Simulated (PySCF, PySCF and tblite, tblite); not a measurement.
# C₅H₇BrO: a scan of ring puckering, part 3 of 4

PySCF and tblite. Atoms count from 0. Earlier steps stand in the parts before.

## 15. Shieldings, coordinate held at 26.4: PBE/pcSseg-1

The job: settings as JSON, then the geometry in Å.

```
{"job": {"kind": "nmr", "xc": "PBE", "basis": "pcSseg-1", "every": 1, "pop": false}, "charge": 0, "multiplicity": 1}
C      2.049201     0.253678     0.637810
O      1.116689    -0.289415    -0.267056
C     -0.144035    -0.504770     0.286154
C     -1.034949     0.727812     0.397552
C     -1.422332     0.538733    -0.866785
Br    -2.481428     1.538108    -2.053465
C     -1.167304    -0.941034    -0.839545
H      2.995022     0.303273     0.103130
H      1.759570     1.259100     0.960565
H      2.160919    -0.386091     1.521456
H     -0.078162    -1.157659     1.171428
H     -1.000565     1.586184     1.043232
H     -1.999758    -1.522875    -0.462193
H     -0.724819    -1.406697    -1.719245
```

The log of the run:

```text
coarse grid: 55720 points
cycle   1  E = -2842.8965753018  dE = -3.045e-01  |g| = 1.085e+00  |ddm| = 3.592e+00
cycle   2  E = -2842.5664209820  dE =  3.302e-01  |g| = 1.509e+00  |ddm| = 2.383e+00
cycle   3  E = -2842.9592513554  dE = -3.928e-01  |g| = 4.939e-01  |ddm| = 2.231e+00
cycle   4  E = -2843.0040071600  dE = -4.476e-02  |g| = 2.006e-01  |ddm| = 5.959e-01
cycle   5  E = -2843.0118516607  dE = -7.845e-03  |g| = 1.019e-01  |ddm| = 2.679e-01
cycle   6  E = -2843.0142000814  dE = -2.348e-03  |g| = 2.732e-02  |ddm| = 9.622e-02
cycle   7  E = -2843.0143648670  dE = -1.648e-04  |g| = 5.111e-03  |ddm| = 2.696e-02
cycle   8  E = -2843.0143701355  dE = -5.269e-06  |g| = 2.964e-03  |ddm| = 1.022e-02
final grid: 117928 points
cycle   9  E = -2843.0143794726  dE =  8.130e-06  |g| = 6.218e-03  |ddm| = 1.155e-02
cycle  10  E = -2843.0143385962  dE =  4.088e-05  |g| = 1.372e-02  |ddm| = 2.527e-02
cycle  11  E = -2843.0143895088  dE = -5.091e-05  |g| = 1.511e-03  |ddm| = 1.772e-02
cycle  12  E = -2843.0143900650  dE = -5.562e-07  |g| = 3.053e-04  |ddm| = 1.437e-03
cycle  13  E = -2843.0143900889  dE = -2.387e-08  |g| = 3.395e-05  |ddm| = 2.949e-04
cycle  14  E = -2843.0143900891  dE = -2.437e-10  |g| = 7.563e-06  |ddm| = 3.272e-05
converged SCF energy = -2843.0143900891

GIAO shielding tensors (ppm)
atom      isotropic    diamagn.    paramagn.     s11        s22        s33       span
  0 C      122.427     244.248    -121.822     89.642     99.166    178.472     88.830
  1 O      241.678     396.133    -154.456    125.910    257.529    341.593    215.684
  2 C      100.928     240.975    -140.047     72.306     81.152    149.327     77.021
  3 C       29.130     252.718    -223.587    -69.167     27.903    128.655    197.822
  4 C       18.410     254.401    -235.990    -88.053     33.481    109.802    197.856
  5 Br    1873.714    3121.235   -1247.521   1243.403   1694.281   2683.458   1440.056
  6 C      127.364     249.348    -121.984    102.922    131.243    147.929     45.008
  7 H       27.795      28.224      -0.429     24.127     25.463     33.794      9.667
  8 H       28.158      29.703      -1.546     24.295     26.696     33.482      9.187
  9 H       28.398      28.637      -0.239     24.703     26.214     34.277      9.574
 10 H       27.009      29.890      -2.880     24.170     26.168     30.690      6.521
 11 H       24.538      32.273      -7.735     21.769     24.832     27.012      5.243
 12 H       28.201      29.476      -1.275     26.072     26.844     31.688      5.616
 13 H       29.162      29.726      -0.564     25.922     28.177     33.386      7.464
```

Run time: 30 s. Hardware: 1 thread of Intel Xeon Platinum 8488C, shared host; peak memory 0.76 GiB.

Key values: HOMO -5.82 eV, LUMO -1.65 eV; dipole 1.99 D.

## 16. Couplings, coordinate held at -32.2: B3LYP/pcseg-1+pcJ-1

The job: settings as JSON, then the geometry in Å.

```
{"job": {"kind": "j", "xc": "B3LYP", "basis": {"default": "pcseg-1", "H": "pcJ-1"}, "nuclei": ["H"], "every": 2, "pop": false}, "charge": 0, "multiplicity": 1}
C      2.096869     0.047498     0.877019
O      1.266228    -0.545875    -0.094065
C     -0.094772    -0.330131     0.140595
C     -0.724778     1.021186    -0.177092
C     -1.828576     0.361890    -0.549615
Br    -3.570622     0.917619    -0.995629
C     -1.062039    -0.826969    -1.041873
H      3.117295    -0.223462     0.615756
H      1.996351     1.137793     0.876072
H      1.862162    -0.330165     1.879543
H     -0.390723    -0.721308     1.116640
H     -0.547735     2.004075     0.220760
H     -1.496430    -1.822921    -0.948353
H     -0.595181    -0.690881    -2.006722
```

The log of the run:

```text
coarse grid: 55720 points
cycle   1  E = -2843.6463063425  dE = -1.042e-01  |g| = 5.756e-01  |ddm| = 3.647e+00
cycle   2  E = -2843.5303457098  dE =  1.160e-01  |g| = 9.533e-01  |ddm| = 1.608e+00
cycle   3  E = -2843.7115200830  dE = -1.812e-01  |g| = 1.175e-01  |ddm| = 1.151e+00
cycle   4  E = -2843.7139318648  dE = -2.412e-03  |g| = 6.681e-02  |ddm| = 1.925e-01
cycle   5  E = -2843.7149766591  dE = -1.045e-03  |g| = 1.978e-02  |ddm| = 7.859e-02
cycle   6  E = -2843.7150615495  dE = -8.489e-05  |g| = 5.408e-03  |ddm| = 2.132e-02
cycle   7  E = -2843.7150683478  dE = -6.798e-06  |g| = 1.194e-03  |ddm| = 7.293e-03
final grid: 117928 points
cycle   8  E = -2843.7150752682  dE =  3.677e-07  |g| = 1.682e-03  |ddm| = 4.237e-03
cycle   9  E = -2843.7150741021  dE =  1.166e-06  |g| = 2.654e-03  |ddm| = 5.955e-03
cycle  10  E = -2843.7150760487  dE = -1.947e-06  |g| = 2.685e-04  |ddm| = 3.638e-03
cycle  11  E = -2843.7150760652  dE = -1.652e-08  |g| = 6.964e-05  |ddm| = 3.143e-04
cycle  12  E = -2843.7150760665  dE = -1.232e-09  |g| = 1.228e-05  |ddm| = 8.585e-05
cycle  13  E = -2843.7150760665  dE = -4.320e-11  |g| = 2.493e-06  |ddm| = 1.252e-05
converged SCF energy = -2843.7150760665

Indirect spin-spin couplings (Hz)
  i      j    bonds     total        FC       PSO       DSO        SD
  7 H    8 H    2    -11.806   -11.224     1.997    -2.579         -
  7 H    9 H    2    -12.224   -11.620     2.004    -2.608         -
  7 H   10 H    4     -0.908    -0.374     1.180    -1.714         -
  7 H   11 H    5     -0.241    -0.019     0.689    -0.910         -
  7 H   12 H    5     -0.363    -0.079     0.750    -1.035         -
  7 H   13 H    5     -0.255    -0.061     0.550    -0.744         -
  8 H    9 H    2     -8.641    -8.155     1.886    -2.371         -
  8 H   10 H    4      0.609     0.737     0.455    -0.583         -
  8 H   11 H    5      0.758     0.100    -1.067     1.724         -
  8 H   12 H    5     -0.330     0.024     0.906    -1.260         -
  9 H   10 H    4      0.884     0.251    -1.142     1.775         -
  9 H   12 H    5     -0.162     0.002     0.524    -0.687         -
  9 H   13 H    5     -0.294     0.049     0.888    -1.231         -
 10 H   11 H    3      0.538     0.759     0.813    -1.033         -
 10 H   12 H    3      3.389     3.092     0.073     0.223         -
 10 H   13 H    3      3.073     3.727     1.752    -2.406         -
 11 H   12 H    4      7.167     7.878     1.534    -2.246         -
 11 H   13 H    4     -3.516    -3.079     1.078    -1.516         -
 12 H   13 H    2     -6.958    -6.809     2.009    -2.158         -
```

Run time: 25 s. Hardware: 1 thread of Intel Xeon Platinum 8488C, shared host; peak memory 0.89 GiB.

In short: HOMO -6.87 eV, LUMO -1.12 eV; dipole 1.67 D.

## 17. Couplings, coordinate held at -7: B3LYP/pcseg-1+pcJ-1

The job: settings as JSON, then the geometry in Å.

```
{"job": {"kind": "j", "xc": "B3LYP", "basis": {"default": "pcseg-1", "H": "pcJ-1"}, "nuclei": ["H"], "every": 2, "pop": false}, "charge": 0, "multiplicity": 1}
C      2.095877     0.109951     0.782746
O      1.230100    -0.452320    -0.175300
C     -0.116992    -0.390246     0.188987
C     -0.830604     0.953164     0.112207
C     -1.735949     0.469530    -0.732423
Br    -3.287709     1.175087    -1.518125
C     -1.082769    -0.865262    -0.932468
H      3.106368    -0.036768     0.407747
H      1.908646     1.180928     0.912475
H      1.988079    -0.391139     1.752498
H     -0.285467    -0.896649     1.150932
H     -0.696201     1.886557     0.622779
H     -1.681968    -1.748262    -0.717258
H     -0.577643    -0.978449    -1.887874
```

The log of the run:

```text
coarse grid: 55720 points
cycle   1  E = -2843.6779913699  dE = -1.017e-01  |g| = 5.679e-01  |ddm| = 3.743e+00
cycle   2  E = -2843.5813784636  dE =  9.661e-02  |g| = 9.018e-01  |ddm| = 1.455e+00
cycle   3  E = -2843.7429506939  dE = -1.616e-01  |g| = 1.029e-01  |ddm| = 9.916e-01
cycle   4  E = -2843.7448640349  dE = -1.913e-03  |g| = 4.933e-02  |ddm| = 1.423e-01
cycle   5  E = -2843.7454066762  dE = -5.426e-04  |g| = 1.808e-02  |ddm| = 5.953e-02
cycle   6  E = -2843.7454807487  dE = -7.407e-05  |g| = 5.027e-03  |ddm| = 1.967e-02
cycle   7  E = -2843.7454864436  dE = -5.695e-06  |g| = 1.037e-03  |ddm| = 5.705e-03
final grid: 117928 points
cycle   8  E = -2843.7454671015  dE =  2.419e-07  |g| = 1.439e-03  |ddm| = 3.720e-03
cycle   9  E = -2843.7454661991  dE =  9.024e-07  |g| = 2.324e-03  |ddm| = 4.871e-03
cycle  10  E = -2843.7454676757  dE = -1.477e-06  |g| = 2.454e-04  |ddm| = 2.929e-03
cycle  11  E = -2843.7454676898  dE = -1.410e-08  |g| = 5.938e-05  |ddm| = 2.964e-04
cycle  12  E = -2843.7454676908  dE = -9.227e-10  |g| = 8.768e-06  |ddm| = 6.620e-05
converged SCF energy = -2843.7454676908

Indirect spin-spin couplings (Hz)
  i      j    bonds     total        FC       PSO       DSO        SD
  7 H    8 H    2    -12.005   -11.437     1.983    -2.551         -
  7 H    9 H    2    -12.241   -11.637     1.997    -2.601         -
  7 H   10 H    4     -0.896    -0.355     1.192    -1.734         -
  7 H   11 H    5     -0.237    -0.015     0.699    -0.921         -
  7 H   12 H    5     -0.392    -0.068     0.844    -1.168         -
  7 H   13 H    5     -0.245    -0.068     0.524    -0.701         -
  8 H    9 H    2     -8.590    -8.104     1.882    -2.368         -
  8 H   10 H    4      0.654     0.777     0.465    -0.587         -
  8 H   11 H    5      0.881     0.191    -1.105     1.795         -
  8 H   12 H    5     -0.391    -0.029     0.915    -1.277         -
  8 H   13 H    5     -0.253    -0.012     0.645    -0.886         -
  9 H   10 H    4      0.829     0.205    -1.126     1.750         -
  9 H   12 H    5     -0.187    -0.021     0.536    -0.701         -
  9 H   13 H    5     -0.304     0.020     0.848    -1.172         -
 10 H   11 H    3      0.823     0.994     0.806    -0.978         -
 10 H   12 H    3      4.755     4.374    -0.099     0.479         -
 10 H   13 H    3      1.302     1.877     1.590    -2.165         -
 11 H   12 H    4      0.468     1.131     1.403    -2.066         -
 11 H   13 H    4     -3.383    -2.791     1.280    -1.872         -
 12 H   13 H    2    -14.535   -14.486     1.971    -2.020         -
```

Wall time 23 s (1 thread of Intel Xeon Platinum 8488C, shared host); peak memory 0.9 GiB.

Key values: HOMO -6.96 eV, LUMO -0.37 eV; dipole 1.89 D.

## 18. Couplings, coordinate held at 20.1: B3LYP/pcseg-1+pcJ-1

The job: settings as JSON, then the geometry in Å.

```
{"job": {"kind": "j", "xc": "B3LYP", "basis": {"default": "pcseg-1", "H": "pcJ-1"}, "nuclei": ["H"], "every": 2, "pop": false}, "charge": 0, "multiplicity": 1}
C      2.061338     0.222627     0.662904
O      1.136541    -0.313452    -0.253614
C     -0.144464    -0.484199     0.271715
C     -0.996515     0.777497     0.357146
C     -1.493751     0.535016    -0.855446
Br    -2.661774     1.476408    -1.984846
C     -1.143391    -0.925426    -0.853924
H      3.021925     0.229615     0.152710
H      1.796196     1.244083     0.954974
H      2.128668    -0.399032     1.563786
H     -0.117349    -1.116474     1.173983
H     -0.944863     1.648028     0.983732
H     -1.942963    -1.568672    -0.501748
H     -0.677502    -1.337544    -1.747588
```

The log of the run:

```text
coarse grid: 55720 points
cycle   1  E = -2843.6659075896  dE = -9.873e-02  |g| = 5.662e-01  |ddm| = 3.644e+00
cycle   2  E = -2843.5738564165  dE =  9.205e-02  |g| = 8.895e-01  |ddm| = 1.443e+00
cycle   3  E = -2843.7308379247  dE = -1.570e-01  |g| = 9.604e-02  |ddm| = 9.613e-01
cycle   4  E = -2843.7324033839  dE = -1.565e-03  |g| = 5.027e-02  |ddm| = 1.440e-01
cycle   5  E = -2843.7329680328  dE = -5.646e-04  |g| = 1.865e-02  |ddm| = 6.430e-02
cycle   6  E = -2843.7330459610  dE = -7.793e-05  |g| = 5.154e-03  |ddm| = 2.054e-02
cycle   7  E = -2843.7330520288  dE = -6.068e-06  |g| = 1.096e-03  |ddm| = 6.202e-03
final grid: 117928 points
cycle   8  E = -2843.7330535743  dE =  3.082e-07  |g| = 1.564e-03  |ddm| = 4.344e-03
cycle   9  E = -2843.7330524531  dE =  1.121e-06  |g| = 2.564e-03  |ddm| = 5.686e-03
cycle  10  E = -2843.7330542582  dE = -1.805e-06  |g| = 2.813e-04  |ddm| = 3.446e-03
cycle  11  E = -2843.7330542763  dE = -1.815e-08  |g| = 6.603e-05  |ddm| = 3.217e-04
cycle  12  E = -2843.7330542774  dE = -1.124e-09  |g| = 9.860e-06  |ddm| = 8.202e-05
cycle  13  E = -2843.7330542775  dE = -3.001e-11  |g| = 2.519e-06  |ddm| = 9.771e-06
converged SCF energy = -2843.7330542775

Indirect spin-spin couplings (Hz)
  i      j    bonds     total        FC       PSO       DSO        SD
  7 H    8 H    2    -11.874   -11.317     1.978    -2.535         -
  7 H    9 H    2    -12.371   -11.772     1.988    -2.586         -
  7 H   10 H    4     -0.858    -0.317     1.186    -1.727         -
  7 H   11 H    5     -0.229     0.007     0.714    -0.950         -
  7 H   12 H    5     -0.428    -0.053     0.948    -1.323         -
  7 H   13 H    5     -0.232    -0.066     0.516    -0.683         -
  8 H    9 H    2     -8.543    -8.066     1.878    -2.355         -
  8 H   10 H    4      0.567     0.702     0.488    -0.623         -
  8 H   11 H    5      0.833     0.180    -1.042     1.696         -
  8 H   12 H    5     -0.466    -0.116     0.898    -1.249         -
  8 H   13 H    5     -0.325    -0.012     0.820    -1.134         -
  9 H   10 H    4      0.710     0.085    -1.135     1.760         -
  9 H   12 H    5     -0.286    -0.083     0.618    -0.821         -
  9 H   13 H    5     -0.256     0.014     0.734    -1.003         -
 10 H   11 H    3     -0.112     0.051     0.805    -0.968         -
 10 H   12 H    3      3.906     3.582    -0.022     0.347         -
 10 H   13 H    3      0.131     0.503     1.203    -1.575         -
 11 H   12 H    4     -4.486    -3.973     1.196    -1.709         -
 11 H   13 H    4      3.896     4.591     1.500    -2.195         -
 12 H   13 H    2    -11.531   -11.428     2.001    -2.104         -
```

It took 24 s on 1 thread of Intel Xeon Platinum 8488C, shared host; peak memory 0.9 GiB.

Key values: HOMO -6.88 eV, LUMO -0.70 eV; dipole 2.09 D.

## 19. Couplings, coordinate held at -20: B3LYP/pcseg-1+pcJ-1

The job: settings as JSON, then the geometry in Å.

```
{"job": {"kind": "j", "xc": "B3LYP", "basis": {"default": "pcseg-1", "H": "pcJ-1"}, "nuclei": ["H"], "every": 2, "pop": false}, "charge": 0, "multiplicity": 1}
C      2.099832     0.067953     0.831985
O      1.255645    -0.511392    -0.135471
C     -0.102579    -0.356640     0.152935
C     -0.768905     1.001800    -0.035569
C     -1.803016     0.417163    -0.639548
Br    -3.471165     1.032368    -1.244577
C     -1.066604    -0.843546    -0.983119
H      3.119090    -0.148300     0.519636
H      1.957808     1.152186     0.887768
H      1.919069    -0.365071     1.823553
H     -0.348908    -0.794288     1.128247
H     -0.610621     1.960869     0.419026
H     -1.569219    -1.798751    -0.835039
H     -0.582320    -0.813119    -1.952603
```

The log of the run:

```text
coarse grid: 55720 points
cycle   1  E = -2843.6684538214  dE = -1.022e-01  |g| = 5.709e-01  |ddm| = 3.689e+00
cycle   2  E = -2843.5645873588  dE =  1.039e-01  |g| = 9.213e-01  |ddm| = 1.519e+00
cycle   3  E = -2843.7335270875  dE = -1.689e-01  |g| = 1.084e-01  |ddm| = 1.065e+00
cycle   4  E = -2843.7356379470  dE = -2.111e-03  |g| = 5.539e-02  |ddm| = 1.645e-01
cycle   5  E = -2843.7363331500  dE = -6.952e-04  |g| = 1.917e-02  |ddm| = 6.860e-02
cycle   6  E = -2843.7364151166  dE = -8.197e-05  |g| = 5.117e-03  |ddm| = 2.053e-02
cycle   7  E = -2843.7364210820  dE = -5.965e-06  |g| = 1.084e-03  |ddm| = 6.363e-03
final grid: 117928 points
cycle   8  E = -2843.7363770043  dE =  2.840e-07  |g| = 1.509e-03  |ddm| = 4.402e-03
cycle   9  E = -2843.7363760495  dE =  9.548e-07  |g| = 2.399e-03  |ddm| = 5.306e-03
cycle  10  E = -2843.7363776366  dE = -1.587e-06  |g| = 2.504e-04  |ddm| = 3.202e-03
cycle  11  E = -2843.7363776511  dE = -1.448e-08  |g| = 6.200e-05  |ddm| = 2.994e-04
cycle  12  E = -2843.7363776521  dE = -9.918e-10  |g| = 9.740e-06  |ddm| = 7.354e-05
converged SCF energy = -2843.7363776521

Indirect spin-spin couplings (Hz)
  i      j    bonds     total        FC       PSO       DSO        SD
  7 H    8 H    2    -11.918   -11.342     1.990    -2.566         -
  7 H    9 H    2    -12.150   -11.543     2.003    -2.610         -
  7 H   10 H    4     -0.913    -0.374     1.188    -1.727         -
  7 H   11 H    5     -0.239    -0.018     0.694    -0.915         -
  7 H   12 H    5     -0.374    -0.071     0.794    -1.097         -
  7 H   13 H    5     -0.249    -0.062     0.541    -0.728         -
  8 H    9 H    2     -8.701    -8.218     1.880    -2.363         -
  8 H   10 H    4      0.653     0.774     0.450    -0.570         -
  8 H   11 H    5      0.834     0.157    -1.092     1.768         -
  8 H   12 H    5     -0.355     0.005     0.916    -1.276         -
  8 H   13 H    5     -0.192     0.009     0.557    -0.758         -
  9 H   10 H    4      0.863     0.237    -1.132     1.758         -
  9 H   12 H    5     -0.167    -0.006     0.523    -0.684         -
  9 H   13 H    5     -0.301     0.037     0.881    -1.219         -
 10 H   11 H    3      0.912     1.100     0.797    -0.985         -
 10 H   12 H    3      4.412     4.066    -0.022     0.369         -
 10 H   13 H    3      2.249     2.885     1.715    -2.352         -
 11 H   12 H    4      4.393     5.089     1.483    -2.178         -
 11 H   13 H    4     -4.558    -4.044     1.171    -1.685         -
 12 H   13 H    2    -11.843   -11.754     1.980    -2.069         -
```

Run time: 23 s. Hardware: 1 thread of Intel Xeon Platinum 8488C, shared host; peak memory 0.89 GiB.

In short: HOMO -6.93 eV, LUMO -0.68 eV; dipole 1.76 D.

## 20. Couplings, coordinate held at 6.7: B3LYP/pcseg-1+pcJ-1

The job: settings as JSON, then the geometry in Å.

```
{"job": {"kind": "j", "xc": "B3LYP", "basis": {"default": "pcseg-1", "H": "pcJ-1"}, "nuclei": ["H"], "every": 2, "pop": false}, "charge": 0, "multiplicity": 1}
C      2.084440     0.163973     0.722427
O      1.187609    -0.378428    -0.218222
C     -0.133326    -0.434952     0.232726
C     -0.910972     0.875547     0.249136
C     -1.629148     0.512302    -0.808748
Br    -3.006172     1.333962    -1.785324
C     -1.107839    -0.892007    -0.889667
H      3.073491     0.094807     0.274733
H      1.854408     1.212073     0.940300
H      2.066060    -0.405767     1.659430
H     -0.202965    -1.013190     1.167654
H     -0.816040     1.777826     0.821732
H     -1.816833    -1.663768    -0.600270
H     -0.609485    -1.166633    -1.816717
```

The log of the run:

```text
coarse grid: 55720 points
cycle   1  E = -2843.6767395872  dE = -1.032e-01  |g| = 5.668e-01  |ddm| = 3.700e+00
cycle   2  E = -2843.5831683180  dE =  9.357e-02  |g| = 8.937e-01  |ddm| = 1.457e+00
cycle   3  E = -2843.7417532888  dE = -1.586e-01  |g| = 9.915e-02  |ddm| = 9.744e-01
cycle   4  E = -2843.7434982490  dE = -1.745e-03  |g| = 4.795e-02  |ddm| = 1.381e-01
cycle   5  E = -2843.7440099531  dE = -5.117e-04  |g| = 1.775e-02  |ddm| = 5.905e-02
cycle   6  E = -2843.7440813219  dE = -7.137e-05  |g| = 5.064e-03  |ddm| = 1.958e-02
cycle   7  E = -2843.7440871107  dE = -5.789e-06  |g| = 1.042e-03  |ddm| = 5.690e-03
final grid: 117928 points
cycle   8  E = -2843.7440801981  dE =  2.773e-07  |g| = 1.499e-03  |ddm| = 4.139e-03
cycle   9  E = -2843.7440791925  dE =  1.006e-06  |g| = 2.450e-03  |ddm| = 5.079e-03
cycle  10  E = -2843.7440808161  dE = -1.624e-06  |g| = 2.418e-04  |ddm| = 3.096e-03
cycle  11  E = -2843.7440808297  dE = -1.364e-08  |g| = 5.737e-05  |ddm| = 2.874e-04
cycle  12  E = -2843.7440808305  dE = -8.349e-10  |g| = 8.864e-06  |ddm| = 6.655e-05
converged SCF energy = -2843.7440808305

Indirect spin-spin couplings (Hz)
  i      j    bonds     total        FC       PSO       DSO        SD
  7 H    8 H    2    -11.877   -11.309     1.985    -2.553         -
  7 H    9 H    2    -12.343   -11.742     1.990    -2.591         -
  7 H   10 H    4     -0.877    -0.335     1.189    -1.731         -
  7 H   11 H    5     -0.234    -0.006     0.706    -0.934         -
  7 H   12 H    5     -0.412    -0.062     0.898    -1.249         -
  7 H   13 H    5     -0.237    -0.068     0.513    -0.681         -
  8 H    9 H    2     -8.635    -8.156     1.878    -2.358         -
  8 H   10 H    4      0.615     0.744     0.477    -0.606         -
  8 H   11 H    5      0.878     0.200    -1.082     1.760         -
  8 H   12 H    5     -0.434    -0.075     0.907    -1.266         -
  8 H   13 H    5     -0.303    -0.020     0.745    -1.028         -
  9 H   10 H    4      0.772     0.150    -1.124     1.746         -
  9 H   12 H    5     -0.229    -0.048     0.569    -0.750         -
  9 H   13 H    5     -0.283     0.014     0.792    -1.089         -
 10 H   11 H    3      0.402     0.565     0.810    -0.973         -
 10 H   12 H    3      4.579     4.202    -0.103     0.481         -
 10 H   13 H    3      0.533     1.010     1.400    -1.877         -
 11 H   12 H    4     -3.019    -2.422     1.302    -1.900         -
 12 H   13 H    2    -14.516   -14.463     1.977    -2.030         -
```

It took 24 s on 1 thread of Intel Xeon Platinum 8488C, shared host; peak memory 0.9 GiB.

This run: HOMO -6.95 eV, LUMO -0.41 eV; dipole 2.01 D.

(Part 3 of 4 ends here.)
